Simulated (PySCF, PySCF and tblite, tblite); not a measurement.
# C7H8Br+: a path driven as a shift of bonds, and NMR exchange, part 2 of 2

PySCF and tblite. Atoms count from 0.

## Step 12: Shieldings, end: PBE0/pcSseg-1

The job: settings as JSON, then the geometry in Å.

```
{"job": {"kind": "nmr", "xc": "PBE0", "basis": "pcSseg-1", "pop": false}, "charge": 1, "multiplicity": 1}
C     -1.982011     2.385801     0.160178
C     -1.423129     1.300711     0.135363
C     -0.744026     0.100891     0.091586
C      0.653353    -0.297649     0.481239
C      1.732118     0.713906     0.113841
C      0.466864    -1.567179    -0.402724
C     -1.004498    -1.187155    -0.580646
Br    -2.100349    -1.793708     0.937905
H     -2.481074     3.345445     0.175253
H      0.712645    -0.522626     1.560601
H      1.675619     1.004571    -0.945190
H      1.654490     1.616507     0.736177
H      2.715880     0.256168     0.293164
H      1.002745    -1.484954    -1.360611
H      0.677318    -2.544762     0.047353
H     -1.585682    -1.296213    -1.504479
```

Output:

```text
coarse grid: 63368 points
cycle   1  E = -2844.3048230200  dE =  1.979e-01  |g| = 8.254e-01  |ddm| = 3.984e+00
cycle   2  E = -2844.2159207636  dE =  8.890e-02  |g| = 8.463e-01  |ddm| = 1.858e+00
cycle   3  E = -2844.3193781353  dE = -1.035e-01  |g| = 4.338e-01  |ddm| = 1.460e+00
cycle   4  E = -2844.3636739447  dE = -4.430e-02  |g| = 1.462e-01  |ddm| = 4.644e-01
cycle   5  E = -2844.3686620430  dE = -4.988e-03  |g| = 3.373e-02  |ddm| = 1.319e-01
cycle   6  E = -2844.3688745573  dE = -2.125e-04  |g| = 9.092e-03  |ddm| = 3.570e-02
cycle   7  E = -2844.3688918751  dE = -1.732e-05  |g| = 3.123e-03  |ddm| = 1.445e-02
cycle   8  E = -2844.3688948798  dE = -3.005e-06  |g| = 6.926e-04  |ddm| = 4.791e-03
final grid: 134512 points
cycle   9  E = -2844.3688752329  dE =  7.393e-08  |g| = 9.448e-04  |ddm| = 4.706e-03
cycle  10  E = -2844.3688748918  dE =  3.410e-07  |g| = 1.438e-03  |ddm| = 3.696e-03
cycle  11  E = -2844.3688755009  dE = -6.090e-07  |g| = 1.340e-04  |ddm| = 2.193e-03
cycle  12  E = -2844.3688755047  dE = -3.782e-09  |g| = 1.913e-05  |ddm| = 1.618e-04
cycle  13  E = -2844.3688755047  dE = -7.640e-11  |g| = 9.169e-06  |ddm| = 2.430e-05
converged SCF energy = -2844.3688755047

GIAO shielding tensors (ppm)
atom      isotropic    diamagn.    paramagn.     s11        s22        s33       span
  0 C      -14.889     258.303    -273.192    -65.695     -1.422     22.451     88.146
  1 C       95.674     242.759    -147.084      1.177     15.119    270.727    269.550
  2 C      -68.247     256.494    -324.741   -237.575   -106.846    139.681    377.256
  3 C      118.160     247.892    -129.732     86.255    113.458    154.766     68.511
  4 C      161.781     244.859     -83.078    142.818    158.654    183.872     41.054
  5 C      147.076     247.949    -100.873    126.927    147.716    166.585     39.658
  6 C      114.981     246.997    -132.016     85.017    113.580    146.347     61.330
  7 Br    1482.772    3121.274   -1638.502    -40.546   2009.038   2479.824   2520.370
  8 H       21.525      31.448      -9.923     18.510     22.381     23.682      5.172
  9 H       26.834      27.337      -0.502     21.942     28.765     29.796      7.854
 10 H       29.853      28.132       1.721     26.255     28.138     35.165      8.909
 11 H       29.177      27.202       1.975     24.544     27.247     35.738     11.194
 12 H       29.170      26.085       3.085     24.661     26.475     36.375     11.714
 13 H       28.232      28.380      -0.148     24.785     26.710     33.203      8.418
 14 H       28.043      27.367       0.676     23.937     27.029     33.163      9.226
 15 H       25.743      28.379      -2.636     20.196     24.815     32.219     12.023
```

Wall time 58 s (1 thread of Arm Neoverse N1, shared host); peak memory 1.1 GiB.

Key values: HOMO -13.02 eV, LUMO -8.84 eV.

## Step 13: Barriers, rates and exchange

The job: settings as JSON, then the geometry in Å.

```
{"job": {"smiles": "C#C[C@@H]1[C+](C)C[C@H]1Br", "charge": 1, "mult": 1, "motion": "shift", "what": "1,2-shift in a cation", "atoms": [9, 2, 3], "drives": [{"terms": [["d", [9, 2], 1], ["d", [9, 3], -1]], "neg": true, "n": 14}], "study": "path", "level": {"kind": "nmr", "xc": "PBE0", "basis": "pcSseg-1"}, "fields": [400, 600, 800], "first": 3, "seed": 861, "refine": {"xc": "PBE0", "basis": "def2-SVP"}, "kind": "path"}, "charge": 1, "multiplicity": 1}
C     -1.806973     2.378473     0.052485
C     -1.258917     1.341267     0.292780
C     -0.623088     0.067191     0.531014
C      0.758671    -0.171428     0.089269
C      1.896585     0.690613     0.000275
C      0.472540    -1.506429    -0.428645
C     -1.031910    -1.227497    -0.246716
Br    -2.058605    -2.565387     0.751462
H     -2.300901     3.283962    -0.152659
H     -0.709191    -0.133567     1.610429
H      1.678224     1.491035    -0.722678
H      2.042049     1.244315     0.934315
H      2.804716     0.174909    -0.305605
H      0.843240    -1.715728    -1.436490
H      0.846540    -2.328675     0.192547
H     -1.560580    -1.014108    -1.173192
```

Output:

```text
stationary points (kcal/mol above the start)
  n  kind          group   xTB      DFT    lowest mode
  0  minimum      C1       0.00     0.00      46.2
  1  saddle       C1      10.35     4.01    -598.7
  2  minimum      C1      -0.80    -4.27      65.0

GFN2-xTB energies: T/K, barrier G, reaction G (kcal/mol), k forward, k back (1/s)
 150.00     9.81     1.42     0.0158       1.88
 200.00     9.88     1.47       66.3   2.67e+03
 250.00     9.96     1.52   1.03e+04   2.17e+05
 298.15    10.04     1.56   2.73e+05   3.83e+06
 350.00    10.13     1.62   3.45e+06   3.55e+07
 400.00    10.23     1.68   2.16e+07   1.79e+08
 500.00    10.44     1.81   2.85e+08   1.77e+09

PBE0-D3(BJ)/def2-SVP energies: T/K, barrier G, reaction G (kcal/mol), k forward, k back (1/s)
 150.00     2.67    -1.91   4.07e+08   6.74e+05
 200.00     2.74    -1.86   4.26e+09   3.91e+07
 250.00     2.81    -1.82   1.81e+10   4.67e+08
 298.15     2.89    -1.77   4.72e+10   2.39e+09
 350.00     2.98    -1.71      1e+11   8.54e+09
 400.00     3.08    -1.65   1.73e+11   2.17e+10
 500.00     3.29    -1.52   3.79e+11   8.22e+10

PBE0/pcSseg-1 + D3(BJ) energies: T/K, barrier G, reaction G (kcal/mol), k forward, k back (1/s)
 150.00     3.47    -2.05   2.74e+07   2.86e+04
 200.00     3.54    -2.00   5.62e+08   3.66e+06
 250.00     3.62    -1.95   3.59e+09   7.02e+07
 298.15     3.70    -1.91   1.21e+10   4.87e+08
 350.00     3.79    -1.85   3.14e+10    2.2e+09
 400.00     3.89    -1.79   6.28e+10   6.62e+09
 500.00     4.10    -1.66   1.68e+11   3.18e+10
```

Barriers by level (kcal/mol; entropies in cal/(mol K)). Zero-point and thermal terms come from xTB in every row. ΔG‡ leaves symmetry out; the rate counts one path; effective ΔG‡, where given, is the barrier that would give that rate by Eyring's equation alone:

| level | ΔE‡ | with zero-point | ΔH‡ | ΔS‡ | ΔG‡ (298 K) | ΔE of reaction | k at 298 K (1/s) | effective ΔG‡ |
| --- | --- | --- | --- | --- | --- | --- | --- | --- |
| GFN2-xTB | 10.35 | 9.64 | 9.24 | -2.7 | 10.04 | -0.80 | 2.7e+05 | 10.04 |
| PBE0-D3(BJ)/def2-SVP | 3.21 | 2.50 | 2.09 | -2.7 | 2.89 | -4.14 | 4.7e+10 | 2.89 |
| PBE0/pcSseg-1 + D3(BJ) | 4.01 | 3.30 | 2.90 | -2.7 | 3.70 | -4.27 | 1.2e+10 | 3.70 |

Sites that the driver pairs across this motion, and where their lines would merge (no couplings; faster rotations or exchange between molecules can average them sooner):

| nucleus | sites: shielding (ppm) | proton frequency (MHz) | spread (Hz) | coalescence (K) | lines at 298 K |
| --- | --- | --- | --- | --- | --- |
| ¹³C | C3: -174.6; C3 (end): 118.2 | 800 | 58911 | not given | – |
| ¹³C | C2: 108.0; C2 (end): -68.2 | 800 | 35463 | not given | – |
| ¹³C | C0: 83.7; C0 (end): -14.9 | 800 | 19838 | not given | – |
| ¹³C | C5: 116.8; C5 (end): 147.1 | 800 | 6086 | not given | – |
| ¹³C | C4: 137.2; C4 (end): 161.8 | 800 | 4955 | not given | – |
| ¹H | H8: 27.41; H8 (end): 21.52 | 800 | 4712 | not given | – |
| ¹³C | C6: 138.1; C6 (end): 115.0 | 800 | 4658 | not given | – |
| ¹³C | C1: 112.2; C1 (end): 95.7 | 800 | 3330 | not given | – |

A dash: the driver gave no coalescence for this row (it judged the minor form too scarce).

Rows that set an atom against itself at the end compare its shielding in the two forms.

## Step 14: What came out

This closing draws on all 2 parts.

| quantity | value |
| --- | --- |
| barrier (PBE0/pcSseg-1 + D3(BJ)) | ΔE‡ 4.0, ΔG‡(298 K) 3.7 kcal/mol |
| barrier (GFN2-xTB) | ΔE‡ 10.3 kcal/mol |
| rate at 298 K | 1.2e+10 s⁻¹ |
| end of the path | -4.3 kcal/mol from the start |

The barrier is 4.0 kcal/mol at the DFT level (xTB: 10.3); with thermal terms and the count of paths the DFT value gives a rate of 1.2e+10 s⁻¹ at 298 K. An error of 1.4 kcal/mol changes that rate tenfold.
